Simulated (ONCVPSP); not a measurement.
# Oxygen: generating and testing an ONCV potential

Aim: build the potential from the settings below, then test how well it stands in for the atom: other configurations, scattering, ghost states and the plane-wave cutoff that it needs.

Method: ONCVPSP 4.0.1.1 (patched build), PBE, scalar-relativistic.

## 1. The atom and the settings

The settings as typed:

```json
{
 "element": "oxygen (O, Z = 8)",
 "type": "optimised norm-conserving Vanderbilt (ONCV)",
 "frozen core": "[He]",
 "valence charge": "6",
 "reference configuration": "2s2 2p4",
 "partial waves": "2s: rc 0.65 bohr, ncon 4, nbas 7, qcut 10.1 1/bohr, 1 projector; 2p: rc 1.40 bohr, ncon 4, nbas 7, qcut 8.2 1/bohr, 1 projector; d scattering state at 0.32 Ha: rc 1.15 bohr, ncon 5, nbas 8, qcut 9.5 1/bohr, 2 projectors, debl 2.5 Ha",
 "local potential": "polynomial inside 0.60 bohr (lpopt 5, dvloc0 0 Ha)",
 "core correction": "Teter function, parameters optimised by the program"
}
```

The outer shells as boxes (Hund's rule for the drawing; the calculation is spin-unpolarised):

```
[He] core
2s [↑↓]
2p [↑↓][↑ ][↑ ]
```

The nodes and maxima of the atom's own shells, from an earlier all-electron run, set the scale for the radii.

All-electron outer shells of the reference configuration (PBE, scalar-relativistic, ld1.x):

```json
{"shell": "1s", "level (eV)": "-514.70", "outermost node (bohr)": "–", "outermost maximum (bohr)": "0.13"}
{"shell": "2s", "level (eV)": "-23.96", "outermost node (bohr)": "0.28", "outermost maximum (bohr)": "0.87"}
{"shell": "2p", "level (eV)": "-9.03", "outermost node (bohr)": "–", "outermost maximum (bohr)": "0.82"}
```

## 2. Generation

Contents of O.dat:

```
# ATOM AND REFERENCE CONFIGURATION
# atsym  z   nc   nv     iexc    psfile
  O 8.00    1    2        4      upf
#
#   n    l    f
    1    0    2.00
    2    0    2.00
    2    1    4.00
#
# PSEUDOPOTENTIAL AND OPTIMIZATION
# lmax
    2
#
#   l,   rc,      ep,       ncon, nbas, qcut
    0    0.65    0.00    4    7   10.10
    1    1.40    0.00    4    7    8.20
    2    1.15    0.32    5    8    9.50
#
# LOCAL POTENTIAL
# lloc, lpopt,  rc(5),   dvloc0
    4    5    0.60    0.00
#
# VANDERBILT-KLEINMAN-BYLANDER PROJECTORs
# l, nproj, debl
    0    1    2.40
    1    1    1.60
    2    2    2.50
#
# MODEL CORE CHARGE
# icmod, fcfact, rcfact
    4    0.25    0.00
#
# LOG DERIVATIVE ANALYSIS
# epsh1, epsh2, depsh
   -2.00    5.00    0.02
#
# OUTPUT GRID
# rlmax, drl
    6.00    0.01
#
# TEST CONFIGURATIONS
# ncnf
    4
# nvcnf
#   n    l    f
    2
    2    0    2.00
    2    1    3.00
#
    2
    2    0    2.00
    2    1    2.00
#
    2
    2    0    2.00
    2    1    1.00
#
    2
    2    0    2.00
    2    1    3.50
#
```

Run with:

```sh
oncvpsp.x < O.dat > O.out
```

The output, O.out (without the consistency checks and plot data):

```text
ONCVPSP  (Optimized Norm-Conservinng Vanderbilt PSeudopotential)
scalar-relativistic version 4.0.1.1, modified

#   n    l    f        energy (Ha)
    1    0    2.00    -1.8914769E+01
    2    0    2.00    -8.8057190E-01
    2    1    4.00    -3.3186936E-01

Reference configufation results
  iterations    20
  all-electron total energy (Ha)   -7.50018258D+01

Begin loop to  construct optimized pseudo wave functions
and semi-local pseudopoentials for all angular momenta

Calculating optimized projector #   1

 for l=   0

    Fraction of norm inside rc  0.148219
    Optimizing pswf for qcut=  10.09 a_B^-1,  ecut=  50.89 Ha
    Residual kinetic energy error=  5.94D-04 Ha

    Energy error per electron        Cutoff
         Ha          eV             Ha
         0.01000     0.27211       28.21
         0.00100     0.02721       42.44
         0.00010     0.00272      256.78
         0.00001     0.00027      317.42

Calculating optimized projector #   1

 for l=   1

    Fraction of norm inside rc  0.662752
    Optimizing pswf for qcut=   8.19 a_B^-1,  ecut=  33.51 Ha
    Residual kinetic energy error=  1.08D-04 Ha

    Energy error per electron        Cutoff
         Ha          eV             Ha
         0.01000     0.27211       22.19
         0.00100     0.02721       28.39
         0.00010     0.00272       34.55
         0.00001     0.00027       73.50

   Wellstate for l =  2  n =  3
     eigenvalue =   0.3200
     asymptotic potential =   0.8200
     half-point radius =  7.2394

   Wellstate for l =  2  n =  4
     eigenvalue =   2.8200
     asymptotic potential =   3.3200
     half-point radius =  2.7627

Calculating optimized projector #   1

 for l=   2

    Fraction of norm inside rc  0.001940
    Optimizing pswf for qcut=   9.50 a_B^-1,  ecut=  45.13 Ha
    Residual kinetic energy error=  2.23D-07 Ha

    Energy error per electron        Cutoff
         Ha          eV             Ha
         0.01000     0.27211        1.18
         0.00100     0.02721        4.76
         0.00010     0.00272       13.34
         0.00001     0.00027       25.66

Calculating optimized projector #   2

 for l=   2

    Fraction of norm inside rc  0.116791
    Optimizing pswf for qcut=   9.50 a_B^-1,  ecut=  45.13 Ha
    Residual kinetic energy error=  5.51D-05 Ha

    Energy error per electron        Cutoff
         Ha          eV             Ha
         0.01000     0.27211       16.93
         0.00100     0.02721       29.81
         0.00010     0.00272       42.22
         0.00001     0.00027       55.28

Construct Vanderbilt / Kleinmman-Bylander projectors

B matrix Hermiticity error, ll=   2
   1   2    6.3742E-06

  Orthonormal projector coefficients -5.2683E+00 -1.8165E+00

Model core correction analysis
  based on d2Exc/dn_idn_j

d2excae - all-electron derivatives

   -5.340139D-02   -4.550065D-02
   -4.550282D-02   -4.343596D-02

d2excps - pseudofunction derivatives with no core correction

   -5.165182D-02   -4.751985D-02
   -4.752076D-02   -4.501186D-02

rms 2nd derivative error    1.850250E-03

rmatch, rhocmatch    0.3897    9.7017

Coarse scan for minimum error
  matrix elements: rms 2nd-derivative errors (mHa)
  column index : amplitude prefactor to rhocmatch
  row index : scale prefactor to rmatch

         1.500  2.000  2.500  3.000  3.500  4.000  4.500  5.000  5.500  6.000

  1.0    1.869  1.916  1.956  1.987  2.010  2.026  2.036  2.041  2.043  2.042
  1.1    1.802  1.854  1.905  1.947  1.980  2.005  2.023  2.035  2.043  2.046
  1.2    1.727  1.777  1.830  1.875  1.912  1.940  1.961  1.976  1.986  1.991
  1.3    1.655  1.693  1.738  1.778  1.810  1.835  1.853  1.865  1.872  1.876
  1.4    1.591  1.612  1.640  1.665  1.685  1.699  1.708  1.713  1.714  1.711
  1.5    1.539  1.542  1.548  1.552  1.554  1.554  1.550  1.544  1.535  1.525
  1.6    1.506  1.497  1.484  1.469  1.455  1.440  1.425  1.411  1.397  1.384
  1.7    1.501  1.496  1.479  1.459  1.441  1.428  1.419  1.415  1.416  1.422
  1.8    1.535  1.559  1.565  1.569  1.578  1.595  1.622  1.658  1.703  1.755
  1.9    1.623  1.707  1.769  1.829  1.895  1.972  2.059  2.156  2.260  2.371

Nelder-Mead iteration
 converged in  19 steps
amplitude prefactor, scale prefactor
   14.4127    1.5096

Optimized Teter model core charge

d2excps - pseudofunction derivatives with core correction

   -5.109216D-02   -4.642923D-02
   -4.643041D-02   -4.349026D-02

rms 2nd derivative error    1.328360E-03

Pseudoatom total energy  -15.771339

Diagnostic tests using Vanderbilt-Kleinman-Bylander pseudopotentials
  1 or more projectors used as specified by nproj input data

   l    rcore       rmatch      e in        delta e   norm test  slope test

   0   0.6518857   0.6716784  -0.8805719  -0.0000013   1.0000116   0.9999920

   1   1.4018870   1.4444513  -0.3318694  -0.0000032   0.9999982   1.0000098

   2   1.1507464   1.1856856   0.3200000  -0.0000024   1.0000571   1.0000571
   2   1.1507464   1.1856856   2.8200000   0.0000030   1.0001359   1.0001359

 Testing for bound ghosts
   n   l    E NL Schr. Eq   E Basis Diag.   E Cutoff

   1   0       -0.880573       -0.614085    291.72

   2   1       -0.331873       -0.325878     78.35

 Testing for highly-localized positive-energy ghosts
       l    <radius>/rc     E Basis Diag.   E Cutoff

Test configuration 0

   n   l     f        eae           eps        diff
   1   0  2.0000  -18.91476935
   2   0  2.0000   -0.88057190   -0.88057324   -1.34D-06
   2   1  4.0000   -0.33186936   -0.33187255   -3.20D-06

    Total energies and differences
      AE_ref= -7.50018258D+01  AE_tst= -7.50018258D+01  dif=  0.00D+00
      PS_ref= -1.57713390D+01  PS_tst= -1.57713390D+01  dif= -1.24D-14
      PSP excitation error=  1.24D-14

Test configuration 1

   n   l     f        eae           eps        diff
   1   0  2.0000  -19.60819054
   2   0  2.0000   -1.45761465   -1.45810885   -4.94D-04
   2   1  3.0000   -0.89851879   -0.89669896    1.82D-03

    Total energies and differences
      AE_ref= -7.50018258D+01  AE_tst= -7.43980121D+01  dif=  6.04D-01
      PS_ref= -1.57713390D+01  PS_tst= -1.51680735D+01  dif=  6.03D-01
      PSP excitation error=  5.48D-04

Test configuration 2

   n   l     f        eae           eps        diff
   1   0  2.0000  -20.49678569
   2   0  2.0000   -2.14418580   -2.14223680    1.95D-03
   2   1  2.0000   -1.58911092   -1.57858642    1.05D-02

    Total energies and differences
      AE_ref= -7.50018258D+01  AE_tst= -7.31637494D+01  dif=  1.84D+00
      PS_ref= -1.57713390D+01  PS_tst= -1.39391023D+01  dif=  1.83D+00
      PSP excitation error=  5.84D-03

Test configuration 3

   n   l     f        eae           eps        diff
   1   0  2.0000  -21.56493167
   2   0  2.0000   -2.92121457   -2.90977036    1.14D-02
   2   1  1.0000   -2.38713604   -2.35419629    3.29D-02

    Total energies and differences
      AE_ref= -7.50018258D+01  AE_tst= -7.11841145D+01  dif=  3.82D+00
      PS_ref= -1.57713390D+01  PS_tst= -1.19796875D+01  dif=  3.79D+00
      PSP excitation error=  2.61D-02

Test configuration 4

   n   l     f        eae           eps        diff
   1   0  2.0000  -19.23557616
   2   0  2.0000   -1.15363347   -1.15403030   -3.97D-04
   2   1  3.5000   -0.59818768   -0.59777454    4.13D-04

    Total energies and differences
      AE_ref= -7.50018258D+01  AE_tst= -7.47708363D+01  dif=  2.31D-01
      PS_ref= -1.57713390D+01  PS_tst= -1.55404107D+01  dif=  2.31D-01
      PSP excitation error=  6.12D-05
```

Run time: 5.4 s. Hardware: 1 thread of Intel Xeon Platinum 8259CL at 2.50GHz, shared host.

Partial waves on a coarse radial grid (AE all-electron, PS pseudo):

```
r (bohr)   2p AE   2p PS
   0.070  0.0567  0.0214
   0.140  0.1753  0.0833
   0.210  0.3096  0.1783
   0.280  0.4376  0.2964
   0.350  0.5494  0.4253
   0.420  0.6417  0.5529
   0.490  0.7147  0.6686
   0.560  0.7697  0.7643
   0.630  0.8081  0.8352
   0.700  0.8321  0.8798
   0.770  0.8439  0.8998
   0.840  0.8457  0.8990
   0.910  0.8395  0.8830
   0.980  0.8270  0.8576
   1.050  0.8096  0.8279
   1.120  0.7886  0.7975
   1.190  0.7650  0.7682
   1.260  0.7394  0.7402
   1.330  0.7127  0.7128
   1.400  0.6852  0.6852
   1.470  0.6575  0.6575
   1.540  0.6297  0.6297
   1.610  0.6023  0.6023
   1.680  0.5752  0.5752
   1.750  0.5488  0.5488
   1.820  0.5231  0.5231
```

Densities times 4π (e/bohr³); a dash where the program caps the true core:

```csv
r (bohr),pseudo valence,true core,model core
0.070,1.677,–,133.7
0.210,4.648,136.7,92.99
0.350,8.595,17.4,43.76
0.490,10.83,2.265,13.02
0.630,10.6,0.306,2.073
0.770,8.474,0.04254,0.1036
0.910,5.996,0.00607,0.000877
1.050,4.03,0.000882,0.001611
1.190,2.696,0.0001301,8.869e-06
1.330,1.821,1.951e-05,0.0001079
1.470,1.234,2.975e-06,3e-07
1.610,0.8374,4.931e-07,1.328e-05
1.750,0.5707,1e-07,1.847e-07
```

## 3. Transferability, from the output's test configurations

Excitation and ionisation energies from 2s2 2p4, with the error of the potential.

| valence configuration | charge | ΔE all-electron (eV) | error AE − PS (meV) |
| --- | --- | --- | --- |
| 2s2 2p3 | +1 | 16.431 | +15 |
| 2s2 2p2 | +2 | 50.017 | +159 |
| 2s2 2p1 | +3 | 103.886 | +710 |
| 2s2 2p3.5 | +0.5 | 6.286 | +1.7 |

## 4. Logarithmic derivatives

Taken from the files of the generation run. The phase is arctan(r·R′/R) of the radial function R, unwrapped, with energies in Ha. A pole is an energy at which the radial function vanishes at the test radius. The pseudo phase is shifted by a multiple of π to meet the all-electron one at the reference energy. Levels narrower than the energy grid can be missing from the poles. The last column is the largest difference on the grid between −0.5 and +0.5 Ha.

| channel | radius (bohr) | reference (Ha) | poles AE | poles PS | window around the reference with phases within 0.05 rad (Ha) | largest difference near zero (rad) |
| --- | --- | --- | --- | --- | --- | --- |
| s | 0.66 | -0.88 | none | none | the whole range | 0.004 |
| p | 1.42 | -0.33 | 0.65 | 0.67 | below 2.0 | 0.003 |
| d | 1.16 | 0.32 | none | none | the whole range | 0.000 |

Phases (rad) along the scan:

| E (Ha) | s AE | s PS | p AE | p PS |
| --- | --- | --- | --- | --- |
| -1.98 | 0.003 | 0.000 | 0.889 | 0.893 |
| -1.62 | -0.086 | -0.088 | 0.703 | 0.708 |
| -1.26 | -0.177 | -0.178 | 0.361 | 0.368 |
| -0.90 | -0.267 | -0.267 | -0.226 | -0.221 |
| -0.54 | -0.355 | -0.356 | -0.832 | -0.832 |
| -0.18 | -0.440 | -0.442 | -1.198 | -1.198 |
| 0.18 | -0.521 | -0.524 | -1.405 | -1.403 |
| 0.54 | -0.597 | -0.603 | -1.538 | -1.534 |
| 0.90 | -0.668 | -0.676 | -1.641 | -1.631 |
| 1.26 | -0.734 | -0.745 | -1.731 | -1.715 |
| 1.62 | -0.795 | -0.809 | -1.825 | -1.798 |
| 1.98 | -0.851 | -0.868 | -1.935 | -1.889 |
| 2.34 | -0.902 | -0.923 | -2.085 | -2.002 |
| 2.70 | -0.949 | -0.973 | -2.316 | -2.158 |
| 3.06 | -0.992 | -1.020 | -2.698 | -2.393 |
| 3.42 | -1.031 | -1.063 | -3.245 | -2.761 |
| 3.78 | -1.067 | -1.103 | -3.740 | -3.250 |
| 4.14 | -1.101 | -1.139 | -4.050 | -3.694 |
| 4.50 | -1.131 | -1.174 | -4.233 | -3.992 |
| 4.86 | -1.160 | -1.206 | -4.349 | -4.177 |

## 5. Convergence and ghost test

From the same output: the cutoffs (Ha) at which the residual kinetic energy of the hardest occupied pseudo-wave falls to 1 and 0.1 mHa per electron are 42 Ha and 257 Ha.

The program's own ghost test: no bound ghost flagged; no localised positive-energy state flagged.

Cutoff (Ha) at which the first wave of each channel reaches a given error (Ha per electron):

```csv
error,s,p,d
1.0e-02,28.2,22.2,1.2
3.2e-03,34.7,25.5,2.4
1.0e-03,42.4,28.4,4.8
3.2e-04,143.8,30.9,8.4
1.0e-04,256.8,34.6,13.3
3.2e-05,287.7,62.1,19.3
1.0e-05,317.4,73.5,25.7
```

## 6. What came out

```
                                                quantity                  value
  cutoffs for 1 and 0.1 mHa per electron, occupied waves       42 Ha and 257 Ha
                                            bound ghosts             none found
                                          GHOST(+) flags     none at low energy
                            largest test error (AE − PS)  +710 meV, for 2s2 2p1
largest phase difference near zero energy, channels read              0.004 rad
 rms error of d²Exc/dn², without and with the model core      1.85 and 1.33 mHa
```

In words: The worst unpolarised test, 2s2 2p1, is off by 710 meV on 103.9 eV; by total energies transferability rates as poor. That test lies far up in energy; among those under 40 eV, nearer to bonding, the largest error is 15 meV. By its cutoff, 42 Ha for the looser tolerance, it is hard. The tighter tolerance needs 257 Ha, and converged work needs a cutoff nearer that. At the looser tolerance the 2s wave is the slowest; 2p needs 28 Ha. The program's ghost test flags no bound state. Near zero energy the phases of the channels with partial waves agree within 0.004 rad. These are tests on the free atom; a crystal test is still owed.
